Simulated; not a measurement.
# C2H4BrN: rigid scan of one bond length, by script

How does the energy of C2H4BrN change as one bond is stretched? A script is to give a rigid scan of one bond length; the system is C2H4BrN. SMILES: C=C(N)Br.

All numbers are computed with the Python package of the program. Level of theory: B3LYP+D4/def2-SVP.

**1. Starting point**

Bond lengths: C1–C2 1.317 Å, C2–N3 1.348 Å, C2–Br4 1.805 Å, C1–H5 1.149 Å, C1–H6 1.052 Å, N3–H7 0.981 Å, N3–H8 1.065 Å. Angles: C1–C2–N3 122.3°, C1–C2–Br4 123.1°, N3–C2–Br4 114.5°, C2–C1–H5 117.9°, C2–C1–H6 127.6°, H5–C1–H6 114.4°, C2–N3–H7 115.3°, C2–N3–H8 112.8°, H7–N3–H8 113.0°.

No structure file is read: the coordinates are typed or built in the script.

**2. The script**

The input, scan.py:

```python
"""Stretching a bond of C2H4BrN, the rest held rigid."""

import dft as az
import numpy as np

BASIS_SET = "def2-SVP"
XC = "B3LYP"
DISPERSION = "d4"

GEOMETRY = """
C     0.26900    1.11140   -0.17970
C    -0.24960   -0.09590   -0.27180
N     0.31690   -1.17060    0.31200
Br   -1.74320   -0.45820   -1.21780
H    -0.28460    1.97580   -0.69540
H     1.13190    1.40010    0.34730
H    -0.29680   -1.90760    0.51980
H     0.94860   -0.91210    1.12980
"""

geometry = az.Crystal.molecule()
for line in GEOMETRY.strip().splitlines():
    symbol, *xyz = line.split()
    geometry = geometry.atom(symbol, [float(v) for v in xyz])

symbols = [site.symbol for site in geometry.cartesian_sites]
start = np.array([site.position_ang for site in geometry.cartesian_sites])
axis = (start[3] - start[1]) / np.linalg.norm(start[3] - start[1])
moving = [3]
lengths, energies = [1.53, 1.66, 1.8, 1.99, 2.26, 2.71, 3.25, 3.97], []
for length in lengths:
    xyz = start.copy()
    xyz[moving] += (length - np.linalg.norm(start[3] - start[1])) * axis
    point = az.Crystal.molecule()
    for symbol, place in zip(symbols, xyz):
        point = point.atom(symbol, place.tolist())
    calculation = point.calculation()
    calculation = calculation.basis(gaussian=BASIS_SET)
    calculation = calculation.functional(XC, dispersion=DISPERSION)
    data = calculation.run(threads=1, pin="off").report
    energies.append(data["free_energy_ev"])
    print(f"r = {length:6.3f} A  E = {energies[-1]:.5f} eV  <S^2> = {abs(data['mean_field']['state']['spin_squared']):.3f}")

print("energy above the lowest point (eV):", [round(e - min(energies), 3) for e in energies])
```

**3. The calls as engine input**

The engine receives this input (first run):

```yaml
crystal:
  periodic: [false, false, false]
  atoms:
    - { symbol: C, position_ang: [0.269, 1.1114, -0.1797] }
    - { symbol: C, position_ang: [-0.2496, -0.0959, -0.2718] }
    - { symbol: "N", position_ang: [0.3169, -1.1706, 0.312] }
    - { symbol: Br, position_ang: [-1.5158388662568616, -0.4030493982624939, -1.07379649670527] }
    - { symbol: H, position_ang: [-0.2846, 1.9758, -0.6954] }
    - { symbol: H, position_ang: [1.1319, 1.4001, 0.3473] }
    - { symbol: H, position_ang: [-0.2968, -1.9076, 0.5198] }
    - { symbol: H, position_ang: [0.9486, -0.9121, 1.1298] }
basis:
  gaussian:
    orbitals: def2-SVP
hamiltonian:
  xc: b3lyp
  dispersion: d4
```

**4. Running it**

Started as:

```console
python scan.py
```

Output:

```text
r =  1.530 A  E = -73661.76874 eV  <S^2> = 0.000
r =  1.660 A  E = -73663.52994 eV  <S^2> = 0.000
r =  1.800 A  E = -73664.28797 eV  <S^2> = 0.000
r =  1.990 A  E = -73664.35773 eV  <S^2> = 0.000
r =  2.260 A  E = -73663.70585 eV  <S^2> = 0.000
r =  2.710 A  E = -73662.30987 eV  <S^2> = 0.000
r =  3.250 A  E = -73661.02158 eV  <S^2> = 0.000
r =  3.970 A  E = -73660.05861 eV  <S^2> = 0.000
energy above the lowest point (eV): [2.589, 0.828, 0.07, 0.0, 0.652, 2.048, 3.336, 4.299]
```

Wall time 22 s (1 thread of Arm Neoverse V2, shared host); peak memory 0.26 GiB.

**5. What changed from run to run**

The engine's inputs for some of the other runs:

Run 3, against run 1:

```diff
@@ -7 +7 @@
-    - { symbol: Br, position_ang: [-1.5158388662568616, -0.4030493982624939, -1.07379649670527] }
+    - { symbol: Br, position_ang: [-1.739292783831602, -0.45725223324999287, -1.215325290241494] }
```

Run 4, against run 1:

```diff
@@ -7 +7 @@
-    - { symbol: Br, position_ang: [-1.5158388662568616, -0.4030493982624939, -1.07379649670527] }
+    - { symbol: Br, position_ang: [-1.8965381332360487, -0.4953949689819366, -1.3149196264336516] }
```

Run 6, against run 1:

```diff
@@ -7 +7 @@
-    - { symbol: Br, position_ang: [-1.5158388662568616, -0.4030493982624939, -1.07379649670527] }
+    - { symbol: Br, position_ang: [-2.4924152467686893, -0.6399358622819337, -1.692329742530249] }
```

**6. Run by run**

One row for each of the 8 runs:

```
run  distance (Å)  energy from run 4 (eV)  SCF cycles  CPU time (s)
  1          1.53                  2.5890          17           2.4
  2          1.66                  0.8278          17           2.4
  3          1.80                  0.0698          17           2.4
  4          1.99                  0.0000          17           2.4
  5          2.26                  0.6519          19           2.5
  6          2.71                  2.0479          22           2.4
  7          3.25                  3.3362          30             3
  8          3.97                  4.2991          46           4.4
```

**7. What came out**

| quantity | value |
| --- | --- |
| runs compared | 8 |
| range of energy | 4.299 eV |
| lowest point, distance (Å) | 1.99 |

The curve has its lowest point inside the range, at 1.99. The ends stand 2.59 and 4.3 eV above it. The distance scanned is the script's pair 1, 3. What to keep in mind:
- The rest of the molecule is held rigid at a force-field or estimated start geometry, and the basis set is modest; single-reference methods fail as a bond breaks.
- b3lyp holds the VWN-RPA fit, as in Gaussian; the form of ORCA and Turbomole is b3lyp5.
- The orbitals are restricted, so S² is zero by construction.
- Toward dissociation an unrestricted state lies under the restricted one, by 1 to 2 eV or more.
